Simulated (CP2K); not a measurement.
# C2F6 (hexafluoroethane) at B3LYP/6-31G(d) (spherical functions), part 2 of 2

CP2K 2026.2. Earlier steps stand in the parts before.

## Step 3: The distorted shape

File job.inp:

```
&FORCE_EVAL
   METHOD QS
   &DFT
      BASIS_SET_FILE_NAME ./6_31gs.basis
      POTENTIAL_FILE_NAME POTENTIAL
      # Quickstep
      &QS
         METHOD GAPW
         EPS_DEFAULT 1.0E-10
      &END QS
      &MGRID
         CUTOFF 280
         REL_CUTOFF 50
         NGRIDS 4
      &END MGRID
      # isolated system
      &POISSON
         PERIODIC NONE
         POISSON_SOLVER MULTIPOLE
      &END POISSON
      # self-consistent field
      &SCF
         SCF_GUESS ATOMIC
         EPS_SCF 1.0E-07
         MAX_SCF 80
         ADDED_MOS 5
         &DIAGONALIZATION
            ALGORITHM STANDARD
         &END DIAGONALIZATION
         &MIXING
            METHOD DIRECT_P_MIXING
            ALPHA 0.4
         &END MIXING
      &END SCF
      &XC
         &XC_FUNCTIONAL
            &HYB_GGA_XC_B3LYP
            &END HYB_GGA_XC_B3LYP
         &END XC_FUNCTIONAL
         # exact exchange
         &HF
            FRACTION 0.2
            &SCREENING
               EPS_SCHWARZ 1.0E-10
            &END SCREENING
            &MEMORY
               MAX_MEMORY 1050
            &END MEMORY
         &END HF
      &END XC
      # extra output
      &PRINT
         &MOMENTS
            PERIODIC F
            REFERENCE COM
            MAX_MOMENT 1
         &END MOMENTS
         &MO ON
            ENERGIES T
            OCCUPATION_NUMBERS T
            NDIGITS 6
            &EACH
               QS_SCF 0
            &END EACH
            ADD_LAST NUMERIC
         &END MO
         &LOWDIN ON
         &END LOWDIN
         &HIRSHFELD OFF
         &END HIRSHFELD
      &END PRINT
   &END DFT
   # atoms, cell and kinds
   &SUBSYS
      # vacuum box
      &CELL
         ABC 10.2 10.5 9.3
         PERIODIC NONE
      &END CELL
      &COORD
         F      1.157617    -0.227594     1.525163
         C      0.754697     0.142366     0.318253
         F      1.688117     0.900946    -0.237757
         F      0.478560    -1.476610    -0.801220
         C     -0.570623     0.936936     0.428053
         F     -0.384953     2.019336     1.169523
         F     -0.976633     1.301866    -0.779337
         F     -1.502453     0.180416     0.989473
      &END COORD
      &TOPOLOGY
         &CENTER_COORDINATES
         &END CENTER_COORDINATES
      &END TOPOLOGY
      &KIND F
         BASIS_SET 6-31Gs
         POTENTIAL ALL
         LEBEDEV_GRID 194
         RADIAL_GRID 100
      &END KIND
      &KIND C
         BASIS_SET 6-31Gs
         POTENTIAL ALL
         LEBEDEV_GRID 194
         RADIAL_GRID 100
      &END KIND
   &END SUBSYS
&END FORCE_EVAL
&GLOBAL
   PROJECT_NAME job
   RUN_TYPE ENERGY
   PRINT_LEVEL MEDIUM
&END GLOBAL
```

The run is started by

```bash
$ OMP_NUM_THREADS=1 cp2k.psmp job.inp > job.out
```

What it wrote:

```text
CP2K| version string:                                       CP2K version 2026.2
 CP2K| Input file name                                                   job.inp

 GLOBAL| Basis set file name                                      ./6_31gs.basis
 GLOBAL| Potential file name                                           POTENTIAL
 GLOBAL| Coordinate file name                                      __STD_INPUT__
 GLOBAL| Method name                                                        CP2K
 GLOBAL| Project name                                                        job
 GLOBAL| Run type                                                         ENERGY
 GLOBAL| FFT library                                                       FFTW3
 GLOBAL| Diagonalization library                                       ScaLAPACK
 GLOBAL| Global print level                                               MEDIUM
 GLOBAL| Total number of message passing processes                             1
 GLOBAL| Number of threads for this process                                    1
 GLOBAL| CPU model name                                                 AMD EPYC

 CELL| Volume [angstrom^3]:                                           996.030000
 CELL| Vector a [angstrom]:      10.200     0.000     0.000   |a| =    10.200000
 CELL| Vector b [angstrom]:       0.000    10.500     0.000   |b| =    10.500000
 CELL| Vector c [angstrom]:       0.000     0.000     9.300   |c| =     9.300000
 CELL| Angle (b,c), alpha [degree]:                                    90.000000
 CELL| Angle (a,c), beta  [degree]:                                    90.000000
 CELL| Angle (a,b), gamma [degree]:                                    90.000000
 CELL| Numerically orthorhombic:                                             YES
 CELL| Periodicity                                                          NONE

 GENERATE|  Preliminary Number of Bonds generated:                             0
 GENERATE|  Achieved consistency in connectivity generation.

 PW_GRID| Information for grid number                                          1
 PW_GRID| Cutoff [a.u.]                                                     28.9
 PW_GRID| spherical cutoff:                                                   NO
 PW_GRID|   Bounds   1              0      49                Points:          50
 PW_GRID|   Bounds   2              0      49                Points:          50
 PW_GRID|   Bounds   3              0      49                Points:          50
 PW_GRID| Volume element (a.u.^3)  0.5377E-01     Volume (a.u.^3)      6721.5437
 PW_GRID| Grid span                                                    HALFSPACE

 DFT| Spin restricted Kohn-Sham (RKS) calculation                            RKS
 DFT| Multiplicity                                                             1
 DFT| Number of spin states                                                    1
 DFT| Charge                                                                   0
 DFT| Self-interaction correction (SIC)                                       NO
 DFT| Cutoffs: density                                              1.000000E-10
 DFT|          gradient                                             1.000000E-10
 DFT|          tau                                                  1.000000E-10
 DFT|          cutoff_smoothing_range                               0.000000E+00
 DFT| XC density smoothing                                                  NONE
 DFT| XC derivatives                                                          PW

 FUNCTIONAL| HYB_GGA_XC_B3LYP:
 FUNCTIONAL| {scale=1.000, spin-unpolarized}

[... 182 lines left out ...]
  Step     Update method      Time    Convergence         Total energy    Change
[... 1 line left out ...]
  Decoupling Energy:                                               0.0000001175
[... 2 lines left out ...]
  Decoupling Energy:                                               0.0002480488
[... 1 line left out ...]
  Decoupling Energy:                                               0.0001513539
[... 1 line left out ...]
  Decoupling Energy:                                               0.0003197540
[... 1 line left out ...]
  Decoupling Energy:                                               0.0002502922
[... 1 line left out ...]
  Decoupling Energy:                                               0.0003088029
[... 1 line left out ...]
  Decoupling Energy:                                               0.0002853209
[... 1 line left out ...]
  Decoupling Energy:                                               0.0002860582
[... 1 line left out ...]
  Decoupling Energy:                                               0.0002861986
[... 1 line left out ...]
  Decoupling Energy:                                               0.0002845491
    10 DIIS/Diag.  0.19E-03    5.3     0.00007438      -675.1418268127 -1.88E-07
  Decoupling Energy:                                               0.0002850563
    11 DIIS/Diag.  0.42E-04    5.2     0.00003006      -675.1418268436 -3.09E-08
  Decoupling Energy:                                               0.0002849370
    12 DIIS/Diag.  0.56E-04    5.4     0.00001731      -675.1418268437 -1.22E-10
  Decoupling Energy:                                               0.0002849994
    13 DIIS/Diag.  0.55E-05    5.6     0.00000201      -675.1418268448 -1.09E-09
  Decoupling Energy:                                               0.0002849951
    14 DIIS/Diag.  0.21E-05    5.0     0.00000073      -675.1418268449 -1.75E-11
  Decoupling Energy:                                               0.0002849945
    15 DIIS/Diag.  0.73E-06    4.7     0.00000039      -675.1418268449 -4.32E-12
  Decoupling Energy:                                               0.0002849968
    16 DIIS/Diag.  0.70E-06    4.6     0.00000028      -675.1418268449  2.27E-13
  Decoupling Energy:                                               0.0002849951
    17 DIIS/Diag.  0.24E-06    4.6     0.00000012      -675.1418268449 -3.41E-13
  Decoupling Energy:                                               0.0002849955
    18 DIIS/Diag.  0.16E-06    4.4     0.00000005      -675.1418268449  1.14E-13

  *** SCF run converged in    18 steps ***

  Electronic density on regular grids:        -44.1781454092       21.8218545908
  Core density on regular grids:               66.0000000000        0.0000000000
  Hard and soft densities (Lebedev):          -77.9021769650      -56.0801676053
  Total Rho_soft + Rho1_hard - Rho1_soft      -66.0001547689
  Total charge density (r-space):              -0.0001547689
  Total Rho_soft + Rho0_soft (g-space):        -0.0001552018

  Overlap energy of the core charge distribution:               0.00000016326442
  Self energy of the core charge distribution:               -685.60583134689148
  Core Hamiltonian energy:                                    -42.98812188548940
  Hartree energy:                                              89.61868655527557
  Exchange-correlation energy:                                -20.32384206047727
  Hartree-Fock Exchange energy:                               -14.11728962646793

  GAPW| Exc from hard and soft atomic rho1:                   -39.11776919666372
  GAPW| local Eh = 1 center integrals:                         37.39234055258723

  Total energy:                                              -675.14182684486263

 MO| EIGENVALUES AND OCCUPATION NUMBERS
 MO|
 MO|  Index      Eigenvalue [a.u.]        Eigenvalue [eV]             Occupation
 MO|      1             -24.801432            -674.881286               2.000000
 MO|      2             -24.801381            -674.879908               2.000000
 MO|      3             -24.776680            -674.207759               2.000000
[... 34 lines of this table left out ...]
 MO|     38               0.188880               5.139676               0.000000
 MO| Sum:                                                              66.000000
 MO| E(Fermi):           -0.345079 a.u.         -9.390065 eV
 MO| Band gap:            0.212716 a.u.          5.788303 eV

 !-----------------------------------------------------------------------------!
                     Mulliken Population Analysis

 #  Atom  Element  Kind  Atomic population                           Net charge
       1     F        1          9.210478                             -0.210478
       2     C        2          5.330407                              0.669593
       3     F        1          9.210635                             -0.210635
[... 4 lines of this table left out ...]
       8     F        1          9.253321                             -0.253321
 # Total charge                             66.000000                 -0.000000

 !-----------------------------------------------------------------------------!

 LOWDIN POPULATION ANALYSIS

 #  Atom  Element  Kind  Atomic population                           Net charge
       1     F        1          9.009272                             -0.009272
       2     C        2          5.716901                              0.283099
       3     F        1          9.009406                             -0.009406
[... 4 lines of this table left out ...]
       8     F        1          9.049518                             -0.049518
 # Total charge                             66.000000                 -0.000000

 ELECTRIC/MAGNETIC MOMENTS
  Reference Point [Bohr]              9.61217706     10.28769795      8.71130694
  Charges
    Electronic=    -66.00000000    Core=    66.00000000    Total=    -0.00000000
  Dipoles are based on the traditional operator.
  Dipole moment [Debye]
    X=  0.3156394E+00 Y=  0.2050179E+01 Z=  0.1408038E+01  Total=      2.5070767

 ENERGY| Total FORCE_EVAL ( QS ) energy [hartree]           -675.141826844862635

 MEMORY| Estimated peak process memory [MiB]                                 701

 -------------------------------------------------------------------------------
 ----                             MULTIGRID INFO                            ----
 -------------------------------------------------------------------------------
 count for grid        1:           3564          cutoff [a.u.]          140.00
 count for grid        2:            510          cutoff [a.u.]           46.67
 count for grid        3:             79          cutoff [a.u.]           15.56
 count for grid        4:              8          cutoff [a.u.]            5.19
 total gridlevel count  :           4161

 -------------------------------------------------------------------------------
 -                                                                             -
 -                                T I M I N G                                  -
 -                                                                             -
 -------------------------------------------------------------------------------
 SUBROUTINE                       CALLS  ASD         SELF TIME        TOTAL TIME
                                MAXIMUM       AVERAGE  MAXIMUM  AVERAGE  MAXIMUM
 CP2K                                 1  1.0    0.044    0.044  104.296  104.296
 qs_energies                          1  2.0    0.000    0.000  103.095  103.095
 scf_env_do_scf                       1  3.0    0.000    0.000  101.772  101.772
 scf_env_do_scf_inner_loop           18  4.0    0.006    0.006  101.772  101.772
 qs_ks_update_qs_env                 18  5.0    0.000    0.000   95.473   95.473
 rebuild_ks_matrix                   18  6.0    0.000    0.000   95.467   95.467
 qs_ks_build_kohn_sham_matrix        18  7.0    0.010    0.010   95.467   95.467
 qs_vxc_create                       18  8.0    0.001    0.001   35.379   35.379
 xc_vxc_pw_create                    18  9.0    0.273    0.273   35.378   35.378
 xc_functional_eval                 306 10.1    0.008    0.008   31.237   31.237
 libxc_lda_eval                     306 11.1   31.213   31.213   31.230   31.230
 calculate_vxc_atom                  18  8.0    2.364    2.364   28.219   28.219
 xc_rho_set_and_dset_create          18 10.0    0.269    0.269   26.904   26.904
 fft_wrap_pw1pw2                    329 10.3    0.011    0.011   23.813   23.813
 fft_wrap_pw1pw2_140                218 11.7    0.403    0.403   22.945   22.945
 -------------------------------------------------------------------------------

 -------------------------------------------------------------------------------
```

It took 1.8 min on 1 thread of AMD EPYC (Zen 3), shared host; peak memory 0.68 GiB.

## Step 4: Outcome

What follows sums up all 2 parts.

Level: B3LYP/6-31G* (spherical functions).

| quantity | value |
| --- | --- |
| first shape: total energy | -675.24731 Eh |
| first shape: dipole moment | 0.00 D |
| first shape: HOMO energy | -10.43 eV |
| first shape: LUMO energy | 2.72 eV |
| first shape: HOMO–LUMO gap | 13.15 eV |
| distorted shape: total energy | -675.14183 Eh |
| distorted shape: dipole moment | 2.51 D |
| distorted shape: HOMO energy | -9.39 eV |
| distorted shape: LUMO energy | -3.60 eV |
| distorted shape: HOMO–LUMO gap | 5.79 eV |
| energy change with the C2–F4 bond stretched from 1.325 to 1.988 Å | 2.870 eV |

What this shows: With the C2–F4 bond stretched from 1.325 to 1.988 Å the energy rises by 2.87 eV (277 kJ/mol). The first shape isn't relaxed at this level, so the change isn't measured from a minimum.
